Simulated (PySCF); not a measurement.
**SbH3 (stibine) at CISD/STO-3G**

What is the vertical ionisation energy of SbH3 (stibine) at CISD/STO-3G? Input form: a Python script.

Program for the calculation: PySCF 2.14.0.

12 further runs of the same task are left out: 1 that didn't finish, 11 set aside as unsound or not needed.

### Step 1. The system as given

SbH3 has 4 atoms, charge 0, and is taken as a singlet. SMILES: `[SbH3]`. The coordinates come from a PBE0-D4/def2-TZVP relaxation.

Bond lengths: Sb1–H2 1.707 Å, Sb1–H3 1.707 Å, Sb1–H4 1.707 Å. Angles: H2–Sb1–H3 91.4°, H2–Sb1–H4 91.4°, H3–Sb1–H4 91.4°.

### Step 2. A single-point energy at CISD/STO-3G

Contents of input.py:

```python
# [SbH3]
from pyscf import gto, scf, ci

mol = gto.Mole()
mol.atom = '''
Sb     0.862282    -0.585437    -0.877778
H      1.594740     0.136438     2.180555
H     -1.963614    -1.860246     0.016819
H     -0.493219     2.309056    -1.319596
'''
mol.unit = 'bohr'
mol.verbose = 3
mol.charge = 0
mol.basis = 'sto-3g'
mol.spin = 0
mol.max_memory = 1860
mol.build()

mf = scf.RHF(mol)
mf.conv_tol = 1e-10
mf.kernel()
if not mf.converged:
    mf = mf.newton().run(mf.mo_coeff, mf.mo_occ)

cisd = ci.CISD(mf, frozen=18)
cisd.kernel()
e_tot = cisd.e_tot
print(f'total energy: {e_tot:.8f} hartree')
```

On the command line:

```
$ OMP_NUM_THREADS=1 python input.py
```

The log of the run:

```text
converged SCF energy = -6253.07823239916
E(RCISD) = -6253.135852202052  E_corr = -0.05761980289264644
total energy: -6253.13585220 hartree
```

Wall time 0.59 s (1 thread of Arm Neoverse V2, shared host); peak memory 0.1 GiB.

### Step 3. The doublet cation at the same level

Contents of geometry.xyz:

```xyz
4

Sb     0.456300    -0.309800    -0.464500
H      0.843900     0.072200     1.153900
H     -1.039100    -0.984400     0.008900
H     -0.261000     1.221900    -0.698300
```

Contents of calc.py:

```python
from pyscf import gto, ci

mol = gto.Mole()
mol.atom = 'geometry.xyz'
mol.spin = 1
mol.charge = 1
mol.basis = 'sto-3g'
mol.verbose = 4
mol.max_memory = 1860
mol.build()

myscf = mol.UHF()
myscf.conv_tol = 1e-10
myscf.kernel()
if not myscf.converged:
    myscf = myscf.newton().run(myscf.mo_coeff, myscf.mo_occ)

cisd = ci.CISD(myscf, frozen=18)
cisd.kernel()
e_tot = cisd.e_tot
print(f'total energy: {e_tot:.8f} hartree')
```

On the command line:

```
$ OMP_NUM_THREADS=1 python calc.py
```

The log of the run:

```text
PySCF version 2.14.0

[INPUT] num. atoms = 4
[INPUT] num. electrons = 53
[INPUT] charge = 1
[INPUT] spin (= nelec alpha-beta = 2S) = 1
[INPUT] symmetry False subgroup None
[INPUT] Mole.unit = angstrom
[INPUT] Symbol           X                Y                Z      unit          X                Y                Z       unit  Magmom
[INPUT]  1 Sb     0.456300000000  -0.309800000000  -0.464500000000 AA    0.862282030639  -0.585437153390  -0.877777784860 Bohr   0.0
[INPUT]  2 H      0.843900000000   0.072200000000   1.153900000000 AA    1.594739876520   0.136438226194   2.180554975136 Bohr   0.0
[INPUT]  3 H     -1.039100000000  -0.984400000000   0.008900000000 AA   -1.963614416036  -1.860246397022   0.016818562509 Bohr   0.0
[INPUT]  4 H     -0.261000000000   1.221900000000  -0.698300000000 AA   -0.493218518511   2.309056351606  -1.319595752784 Bohr   0.0

[... 64 lines left out ...]
converged SCF energy = -6252.84014772067  <S^2> = 0.7587691  2S+1 = 2.00875
[... 1 line left out ...]
******** <class 'pyscf.ci.ucisd.UCISD'> ********
CISD nocc = (np.int64(9), np.int64(8)), nmo = (12, 12)
frozen orbitals 18
max_cycle = 50
direct = 0
conv_tol = 1e-09
max_cycle = 50
max_space = 12
lindep = 0
nroots = 1
Init t2, MP2 energy = -0.0374421224173648
UCISD converged
E(UCISD) = -6252.899035912152  E_corr = -0.05888819148038764
total energy: -6252.89903591 hartree
```

Run time: 0.71 s. Hardware: 1 thread of Arm Neoverse V2, shared host; peak memory 0.12 GiB.

### Step 4. Summary of results

Level: CISD/STO-3G, 18 core orbitals frozen.

```
                                                                  quantity           value
                                                singlet SbH3: total energy  -6253.13585 Eh
                        singlet SbH3: dipole moment (Hartree–Fock density)          0.66 D
                         singlet SbH3: HOMO energy (Hartree–Fock orbitals)        -6.85 eV
                         singlet SbH3: LUMO energy (Hartree–Fock orbitals)         9.32 eV
                       singlet SbH3: HOMO–LUMO gap (Hartree–Fock orbitals)        16.17 eV
                singlet SbH3: correlation energy (18 core orbitals frozen)       -57.6 mEh
                                              doublet cation: total energy  -6252.89904 Eh
doublet cation: HOMO energy (Hartree–Fock orbitals) (highest over α and β)       -17.13 eV
 doublet cation: LUMO energy (Hartree–Fock orbitals) (lowest over α and β)        -6.09 eV
              doublet cation: correlation energy (18 core orbitals frozen)       -58.9 mEh
                         doublet cation: ⟨S²⟩ of the reference determinant           0.759
                        vertical ionisation energy (to the doublet cation)        6.444 eV
```

The vertical ionisation energy comes to 6.44 eV (622 kJ/mol). In a minimal basis such a difference can be off by several eV, whatever the method. Relativity is left out (singlet SbH3) although the molecule holds a heavy atom. Mulliken charges (doublet cation) of the mean-field density run from +0.01 on H2 to +0.98 on Sb1; they depend strongly on the basis. Relativity is left out (doublet cation) although the molecule holds a heavy atom.
